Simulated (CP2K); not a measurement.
# GFN1-xTB run of SiF3 (trifluorosilyl), part 2 of 2

CP2K 2026.2.

## (3) The distorted shape at the same level

The input, run.inp:

```
&GLOBAL
    PROJECT_NAME run
    RUN_TYPE ENERGY
    PRINT_LEVEL MEDIUM
&END GLOBAL

&FORCE_EVAL
    METHOD Quickstep
    &DFT
        MULTIPLICITY 2
        UNRESTRICTED_KOHN_SHAM T
        &QS
            METHOD XTB
            EPS_DEFAULT 1.0E-10
            &XTB
                GFN_TYPE 1
                CHECK_ATOMIC_CHARGES F
            &END XTB
        &END QS
        &POISSON
            PERIODIC NONE
            POISSON_SOLVER ANALYTIC
        &END POISSON
        &SCF
            SCF_GUESS ATOMIC
            EPS_SCF 1.0E-06
            MAX_SCF 30
            &OT
                MINIMIZER CG
                PRECONDITIONER FULL_ALL
            &END OT
            &OUTER_SCF
                EPS_SCF 1.0E-06
                MAX_SCF 10
            &END OUTER_SCF
        &END SCF
        &PRINT
            &MOMENTS
                PERIODIC F
                REFERENCE COM
                MAX_MOMENT 1
            &END MOMENTS
            &MO_CUBES
                NLUMO 1
                NHOMO -1
                WRITE_CUBE F
            &END MO_CUBES
            &HIRSHFELD OFF
            &END HIRSHFELD
        &END PRINT
    &END DFT
    &SUBSYS
        &CELL
            ABC 13.9 14.1 14
            PERIODIC NONE
        &END CELL
        &COORD
            SCALED T
            F    0.56975719   0.44595426   0.57253404
            Si   0.48143058   0.50468582   0.49717454
            F    0.43024281   0.42629504   0.43441596
            F    0.53717950   0.57370496   0.42746596
        &END COORD
    &END SUBSYS
&END FORCE_EVAL
```

Launch:

```sh
$ OMP_NUM_THREADS=1 cp2k.psmp -i run.inp -o run.out
```

The log of the run:

```text
CP2K| version string:                                       CP2K version 2026.2
 CP2K| Input file name                                                   run.inp

 GLOBAL| Basis set file name                                           BASIS_SET
 GLOBAL| Potential file name                                           POTENTIAL
 GLOBAL| Coordinate file name                                      __STD_INPUT__
 GLOBAL| Method name                                                        CP2K
 GLOBAL| Project name                                                        run
 GLOBAL| Run type                                                         ENERGY
 GLOBAL| FFT library                                                       FFTW3
 GLOBAL| Diagonalization library                                       ScaLAPACK
 GLOBAL| Global print level                                               MEDIUM
 GLOBAL| Total number of message passing processes                             1
 GLOBAL| Number of threads for this process                                    1
 GLOBAL| CPU model name                                                  UNKNOWN

 CELL| Volume [angstrom^3]:                                          2743.860000
 CELL| Vector a [angstrom]:      13.900     0.000     0.000   |a| =    13.900000
 CELL| Vector b [angstrom]:       0.000    14.100     0.000   |b| =    14.100000
 CELL| Vector c [angstrom]:       0.000     0.000    14.000   |c| =    14.000000
 CELL| Angle (b,c), alpha [degree]:                                    90.000000
 CELL| Angle (a,c), beta  [degree]:                                    90.000000
 CELL| Angle (a,b), gamma [degree]:                                    90.000000
 CELL| Numerically orthorhombic:                                             YES
 CELL| Periodicity                                                          NONE

 GENERATE|  Preliminary Number of Bonds generated:                             0
 GENERATE|  Achieved consistency in connectivity generation.

 xTB| Parameter file                                             xTB1_parameters
 xTB| Basis expansion STO-NG                                                   6
 xTB| Basis expansion STO-NG for Hydrogen                                      4
 xTB| Repulsive pair potential accuracy                               0.1000E-09
 xTB| Repulsive enhancement factor                                      0.000000
 xTB| Halogen interaction potential                                            T
 xTB| Halogen interaction potential cutoff radius                         20.000
 xTB| Nonbonded interactions                                                   F
 xTB| vdW potential type:                                              DFTD3(BJ)
 xTB| D3 Dispersion: Parameter                                         dftd3.dat
 xTB| Huckel constants ks kp kd                        1.850     2.250     2.000
 xTB| Huckel constants ksp k2sh                                  2.080     2.850
 xTB| Mataga-Nishimoto exponent                                            2.000
 xTB| Repulsion potential exponent                                         1.500
 xTB| Coordination number scaling kcn(s) kcn(p) kc     0.006    -0.003    -0.005
 xTB| Electronegativity scaling                                           -0.007
 xTB| Halogen potential scaling kxr kx2                          1.300     0.440
 xTB| SCC mixer:                                                       AUTO
 xTB| tblite accuracy:                                                 1.000E+00
 xTB| tblite SCC mixer damping:                                            0.400
 xTB| tblite SCC mixer iterations:                                           250
 xTB| tblite SCC mixer memory:                                               250
 xTB| tblite SCC mixer solver:                                         GVD
 xTB| tblite SCC mixer omega0:                                         1.000E-02
 xTB| tblite SCC mixer min weight:                                     1.000E+00
 xTB| tblite SCC mixer max weight:                                     1.000E+05
 xTB| tblite SCC mixer weight factor:                                  1.000E-02

 vdW POTENTIAL|                                                   Pair Potential
 vdW POTENTIAL|          DFT-D3 (Version 3.1)
 vdW POTENTIAL|          Potential Form: S. Grimme et al, JCP 132: 154104 (2010)
 vdW POTENTIAL|          BJ Damping: S. Grimme et al, JCC 32: 1456 (2011)
 vdW POTENTIAL|          Cutoff Radius [Bohr]:                             15.00
 vdW POTENTIAL|          s6 Scaling Factor:                               1.0000
 vdW POTENTIAL|          a1 Damping Factor:                               0.6300
 vdW POTENTIAL|          s8 Scaling Factor:                               2.4000
 vdW POTENTIAL|          a2 Damping Factor:                               5.0000
 vdW POTENTIAL|          Cutoff for CN calculation:                   0.1000E-05

 ATOMIC KIND INFORMATION

  1. Atomic kind: F                                     Number of atoms:       3

     Orbital Basis Set                                           Fluorine_STO-6G

       Number of orbital shell sets:                                           2
       Number of orbital shells:                                               2
       Number of primitive Cartesian functions:                               12
       Number of Cartesian basis functions:                                    4
       Number of spherical basis functions:                                    4
       Norm type:                                                              2

     AE Potential information for                                       Fluorine
       Gaussian exponent of the core charge distribution:               3.858025
       Electronic configuration (s p d ...):                       2   5   0   0

  2. Atomic kind: Si                                    Number of atoms:       1

     Orbital Basis Set                                            Silicon_STO-6G

       Number of orbital shell sets:                                           3
       Number of orbital shells:                                               3
       Number of primitive Cartesian functions:                               18
       Number of Cartesian basis functions:                                   10
       Number of spherical basis functions:                                    9
       Norm type:                                                              2

     AE Potential information for                                        Silicon
       Gaussian exponent of the core charge distribution:               1.623245
       Electronic configuration (s p d ...):                       2   2   0   0

 MOLECULE KIND INFORMATION

 All atoms are their own molecule, skipping detailed information

 TOTAL NUMBERS AND MAXIMUM NUMBERS

  Total number of            - Atomic kinds:                                   2
                             - Atoms:                                          4
                             - Shell sets:                                     9
                             - Shells:                                         9
                             - Primitive Cartesian functions:                 54
                             - Cartesian basis functions:                     22
                             - Spherical basis functions:                     21

  Maximum angular momentum of the orbital basis functions:                     2

 MODULE QUICKSTEP: ATOMIC COORDINATES IN ANGSTROM

   Atom Kind Element         X             Y             Z       Z(eff)     Mass
      1    1 F     9      7.919625      6.287955      8.015477   7.0000  18.9984
      2    2 Si   14      6.691885      7.116070      6.960444   4.0000  28.0855
      3    1 F     9      5.980375      6.010760      6.081823   7.0000  18.9984
      4    1 F     9      7.466795      8.089240      5.984523   7.0000  18.9984

 SCF PARAMETERS         Density guess:                                    ATOMIC
                        --------------------------------------------------------
                        max_scf:                                              30
                        max_scf_history:                                       0
                        max_diis:                                              4
                        --------------------------------------------------------
                        eps_scf:                                        1.00E-06
                        eps_scf_history:                                0.00E+00
                        eps_diis:                                       0.00E+00
                        eps_eigval:                                     1.00E-05
                        --------------------------------------------------------
                        level_shift [a.u.]:                             0.000000
                        --------------------------------------------------------
                        Outer loop SCF in use
                        No variables optimised in outer loop
                        eps_scf                                         1.00E-06
                        max_scf                                               10
                        No outer loop optimization
                        step_size                                       5.00E-01

 PW_GRID| Information for grid number                                          1
 PW_GRID| Cutoff [a.u.]                                                      1.0
 PW_GRID| spherical cutoff:                                                   NO
 PW_GRID|   Bounds   1             -6       5                Points:          12
 PW_GRID|   Bounds   2             -6       5                Points:          12
 PW_GRID|   Bounds   3             -6       5                Points:          12
 PW_GRID| Volume element (a.u.^3)   10.72         Volume (a.u.^3)     18516.4853
 PW_GRID| Grid span                                                    FULLSPACE

 POISSON| Solver                                                        ANALYTIC
 POISSON| Periodicity                                                       NONE

 Extrapolation method: initial_guess

 Spin 1

 Number of electrons:                                                         13
 Number of occupied orbitals:                                                 13
 Number of molecular orbitals:                                                13

 Spin 2

 Number of electrons:                                                         12
 Number of occupied orbitals:                                                 12
 Number of molecular orbitals:                                                12

 Number of orbital functions:                                                 21
 Number of independent orbital functions:                                     21

 SCF WAVEFUNCTION OPTIMIZATION

  ----------------------------------- OT ---------------------------------------
  Minimizer      : CG                  : conjugate gradient
  Preconditioner : FULL_ALL            : diagonalization, state selective
  Precond_solver : DEFAULT
  Line search    : 2PNT                : 2 energies, one gradient
  stepsize       :    0.15000000                  energy_gap     :    0.08000000
  eps_taylor     :   0.10000E-15                  max_taylor     :             4
  ----------------------------------- OT ---------------------------------------

  Step     Update method      Time    Convergence         Total energy    Change
  ------------------------------------------------------------------------------
     1 OT CG       0.15E+00    0.0     0.15281815       -17.1699365254 -1.72E+01
     - OT LS       0.59E-01    0.0                      -16.6688027623
     2 OT CG       0.59E-01    0.0     0.09197619       -17.3183365306 -1.48E-01
     - OT LS       0.39E-01    0.0                      -17.3811745996
     3 OT CG       0.39E-01    0.0     0.00914380       -17.4060759509 -8.77E-02
     - OT LS       0.13E+00    0.0                      -17.4075018560
     4 OT CG       0.13E+00    0.0     0.00711775       -17.4088174381 -2.74E-03
     - OT LS       0.97E-01    0.0                      -17.4099460492
     5 OT CG       0.97E-01    0.0     0.00222141       -17.4100742474 -1.26E-03
     - OT LS       0.15E+00    0.0                      -17.4102461628
     6 OT CG       0.15E+00    0.0     0.00108497       -17.4102728989 -1.99E-04
     - OT LS       0.72E-01    0.0                      -17.4102663442
     7 OT CG       0.72E-01    0.0     0.00076579       -17.4102951552 -2.23E-05
     - OT LS       0.11E+00    0.0                      -17.4103098104
     8 OT CG       0.11E+00    0.0     0.00037147       -17.4103115905 -1.64E-05
     - OT LS       0.95E-01    0.0                      -17.4103149776
     9 OT CG       0.95E-01    0.0     0.00022719       -17.4103150303 -3.44E-06
     - OT LS       0.13E+00    0.0                      -17.4103166431
    10 OT CG       0.13E+00    0.0     0.00009825       -17.4103167554 -1.73E-06
     - OT LS       0.23E+00    0.0                      -17.4103172185
    11 OT CG       0.23E+00    0.0     0.00008858       -17.4103173268 -5.71E-07
     - OT LS       0.61E-01    0.0                      -17.4103165455
    12 OT CG       0.61E-01    0.0     0.00005031       -17.4103174529 -1.26E-07
     - OT LS       0.14E+00    0.0                      -17.4103175159
    13 OT CG       0.14E+00    0.0     0.00002291       -17.4103175433 -9.04E-08
     - OT LS       0.12E+00    0.0                      -17.4103175594
    14 OT CG       0.12E+00    0.0     0.00001486       -17.4103175598 -1.65E-08
     - OT LS       0.93E-01    0.0                      -17.4103175647
    15 OT CG       0.93E-01    0.0     0.00000559       -17.4103175651 -5.38E-09
     - OT LS       0.14E+00    0.0                      -17.4103175661
    16 OT CG       0.14E+00    0.0     0.00000451       -17.4103175663 -1.13E-09
     - OT LS       0.59E-01    0.0                      -17.4103175660
    17 OT CG       0.59E-01    0.0     0.00000202       -17.4103175666 -3.17E-10
     - OT LS       0.15E+00    0.0                      -17.4103175667
    18 OT CG       0.15E+00    0.0     0.00000086       -17.4103175667 -1.62E-10

  *** SCF run converged in    18 steps ***

  Core Hamiltonian energy:                                    -17.47490751405130
  Repulsive potential energy:                                   0.02914851278671
  Electronic energy:                                            0.02399212946317
  DFTB3 3rd order energy:                                       0.01208605955555
  Dispersion energy:                                           -0.00063675450049
  Correction for halogen bonding:                               0.00000000000000

  Total energy:                                               -17.41031756674636

  outer SCF iter =    1 RMS gradient =   0.86E-06 energy =        -17.4103175667
  outer SCF loop converged in   1 iterations or   35 steps

 MULLIKEN POPULATION ANALYSIS

 # Atom  Element  Kind  Atomic population (alpha,beta)   Net charge  Spin moment
      1   F          1           3.690745     3.580246    -0.270991     0.110500
      3   F          1           3.630843     3.560032    -0.190876     0.070811
      4   F          1           3.630841     3.560041    -0.190882     0.070800
      2   Si         2           2.047570     1.299681     0.652748     0.747889
 # Total charge and spin        13.000000    12.000000     0.000000

 TB_DIPOLE| Dipole type                                             non-periodic
 TB_DIPOLE| Ref. Point [Bohr]      13.19065650      13.04222164      12.81596147
 TB_DIPOLE| Moment [a.u.]          -0.65160174       0.47172870       0.12866750
 TB_DIPOLE| Moment [Debye]         -1.65620626       1.19901464       0.32704014
 TB_DIPOLE| Derivative [a.u.]       0.00000000       0.00000000       0.00000000

 -------------------------------------------------------------------------------
 ----                             MULTIGRID INFO                            ----
 -------------------------------------------------------------------------------
 total grid count     :           930              cutoff [a.u.]            1.00

 PW_GRID| Information for grid number                                          2
 PW_GRID| Cutoff [a.u.]                                                      1.0
 PW_GRID| spherical cutoff:                                                   NO
 PW_GRID|   Bounds   1             -6       5                Points:          12
 PW_GRID|   Bounds   2             -6       5                Points:          12
 PW_GRID|   Bounds   3             -6       5                Points:          12
 PW_GRID| Volume element (a.u.^3)   10.72         Volume (a.u.^3)     18516.4853
 PW_GRID| Grid span                                                    FULLSPACE

 POISSON| Solver                                                        ANALYTIC
 POISSON| Periodicity                                                       NONE

  Eigenvalues of the occupied subspace spin            1
 ---------------------------------------------
      -0.85589504     -0.85491620     -0.80654869     -0.60025640
      -0.57467402     -0.56842887     -0.56677563     -0.56218482
      -0.54503538     -0.52874240     -0.51549998     -0.51290196
      -0.39459190
 Fermi Energy [eV] :  -10.737392

  Eigenvalues of the occupied subspace spin            2
 ---------------------------------------------
      -0.85589504     -0.85491620     -0.80654869     -0.60025640
      -0.57467402     -0.56842887     -0.56677563     -0.56218482
      -0.54503538     -0.52874240     -0.51549998     -0.51290196
 Fermi Energy [eV] :  -13.956772

 ENERGY| Total FORCE_EVAL ( QS ) energy [hartree]            -17.410317566746361

 MEMORY| Estimated peak process memory [MiB]                                 151

 -------------------------------------------------------------------------------
 ----                             MULTIGRID INFO                            ----
 -------------------------------------------------------------------------------
 total grid count     :          2471              cutoff [a.u.]            1.00

 -------------------------------------------------------------------------------
 -                                                                             -
 -                                T I M I N G                                  -
 -                                                                             -
 -------------------------------------------------------------------------------
 SUBROUTINE                       CALLS  ASD         SELF TIME        TOTAL TIME
                                MAXIMUM       AVERAGE  MAXIMUM  AVERAGE  MAXIMUM
 CP2K                                 1  1.0    0.005    0.005    0.433    0.433
 qs_energies                          1  2.0    0.000    0.000    0.354    0.354
 scf_env_do_scf                       1  3.0    0.000    0.000    0.348    0.348
 scf_env_do_scf_inner_loop           35  4.0    0.002    0.002    0.338    0.338
 qs_scf_new_mos                      35  5.0    0.000    0.000    0.320    0.320
 qs_scf_loop_do_ot                   35  6.0    0.000    0.000    0.320    0.320
 ot_scf_mini                         35  7.0    0.000    0.000    0.300    0.300
 dbcsr_multiply_generic            1083  9.9    0.018    0.018    0.281    0.281
 ot_mini                             35  8.0    0.000    0.000    0.149    0.149
 qs_ot_get_derivative                36  9.0    0.000    0.000    0.124    0.124
 make_m2s                          2166 10.9    0.008    0.008    0.115    0.115
 qs_ot_get_p                         72  7.9    0.000    0.000    0.099    0.099
 qs_ot_get_derivative_diag           34 10.0    0.000    0.000    0.093    0.093
 multiply_cannon                   1083 10.9    0.048    0.048    0.080    0.080
 qs_init_subsys                       1  2.0    0.002    0.002    0.074    0.074
 -------------------------------------------------------------------------------

 -------------------------------------------------------------------------------
```

It took 0.66 s on 1 thread of Arm Neoverse V1, shared host.

## (4) Results

The summary covers parts 1 to 2.

At GFN1-xTB:

| quantity | value |
| --- | --- |
| first shape: total energy | -17.42458 Eh |
| first shape: dipole moment (from atomic charges alone) | 1.68 D |
| first shape: HOMO energy (highest over α and β) | -10.29 eV |
| first shape: dispersion energy | -1.68 kJ/mol |
| distorted shape: total energy | -17.41032 Eh |
| distorted shape: dipole moment (from atomic charges alone) | 2.07 D |
| distorted shape: HOMO energy (highest over α and β) | -10.74 eV |
| distorted shape: dispersion energy | -1.67 kJ/mol |
| energy change with the F1–Si2 bond stretched from 1.581 to 1.818 Å | 0.388 eV |

What this shows: With the F1–Si2 bond stretched from 1.581 to 1.818 Å the energy rises by 0.39 eV (37.4 kJ/mol). The first shape isn't relaxed at this level, so the change isn't measured from a minimum. The dipole (first shape) comes from point charges on the atoms alone, without atomic dipoles, so it is partial. The dipole (distorted shape) comes from point charges on the atoms alone, without atomic dipoles, so it is partial.
